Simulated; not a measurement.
# Sr3BiN: the cost of one run

Method: DFT PBE, scalar-relativistic, plane waves, PAW.

### Step 1. The starting structure

Symmetry: R-3c, No. 167, trigonal system. Conventional cell: a = 6.660 Å, b = 6.660 Å, c = 23.098 Å, α = 90.00°, β = 90.00°, γ = 120.00°. Sr (site symmetry 2) is surrounded by 1 Bi at 1.74 Å. Around Bi (site symmetry 32) lie 3 Sr at 1.74 Å. N (site symmetry -3) is surrounded by 6 Sr at 3.15 Å.

As a file:

```cif
data_structure
_symmetry_space_group_name_H-M 'P 1'
_symmetry_Int_Tables_number 1
_cell_length_a 8.6059
_cell_length_b 8.6059
_cell_length_c 8.6059
_cell_angle_alpha 45.527
_cell_angle_beta 45.527
_cell_angle_gamma 45.527
_cell_volume 295.73
loop_
_atom_site_label
_atom_site_type_symbol
_atom_site_fract_x
_atom_site_fract_y
_atom_site_fract_z
_atom_site_occupancy
Sr1 Sr 0.51200 0.98800 0.25000 1
Sr2 Sr 0.25000 0.51200 0.98800 1
Sr3 Sr 0.98800 0.25000 0.51200 1
Sr4 Sr 0.48800 0.01200 0.75000 1
Sr5 Sr 0.75000 0.48800 0.01200 1
Sr6 Sr 0.01200 0.75000 0.48800 1
Bi1 Bi 0.25000 0.25000 0.25000 1
Bi2 Bi 0.75000 0.75000 0.75000 1
N1 N 0.00000 0.00000 0.00000 1
N2 N 0.50000 0.50000 0.50000 1
```

(A quick probe on a coarse mesh, which set the mesh and smearing, is not shown.)

### Step 3. Rough relaxation on the coarse mesh

Contents of input.yaml:

```yaml
crystal:
  lattice:
    - [3.3298856847, 1.9225103964, 7.699212765]
    - [-3.3298856847, 1.9225103964, 7.699212765]
    - [0.0, -3.8450207928, 7.699212765]
  atoms:
    - { symbol: Sr, position: [0.512, 0.988, 0.25] }
    - { symbol: Sr, position: [0.25, 0.512, 0.988] }
    - { symbol: Sr, position: [0.988, 0.25, 0.512] }
    - { symbol: Sr, position: [0.488, 0.012, 0.75] }
    - { symbol: Sr, position: [0.75, 0.488, 0.012] }
    - { symbol: Sr, position: [0.012, 0.75, 0.488] }
    - { symbol: Bi, position: [0.25, 0.25, 0.25] }
    - { symbol: Bi, position: [0.75, 0.75, 0.75] }
    - { symbol: "N", position: [0.0, 0.0, 0.0] }
    - { symbol: "N", position: [0.5, 0.5, 0.5] }
basis:
  ecutwfc: 420
kpoints:
  mp_grid: { grid: [3, 3, 3] }
hamiltonian:
  xc: pbe
scf:
  occupations: { method: gaussian, width: 0.1 }
  lower_state_search: "off"
output:
  forces: true
  stress: true
  eigenvalues: true
relax:
  adjacent_minimum: "off"
  f_tol: 0.04
  max_steps: 70
  cell: { stress_tol: 0.4 }
```

Started as:

```
dft run input.yaml --threads 1 --pin off --max-ram 2560MiB --backend cpu --events-out ev --progress --plain --runs-dir out
```

**Question.** How long does this run take on 1 thread of Arm Neoverse V1, shared host, and how much memory does it need?

About 2 min, with a peak of 0.6 GiB.
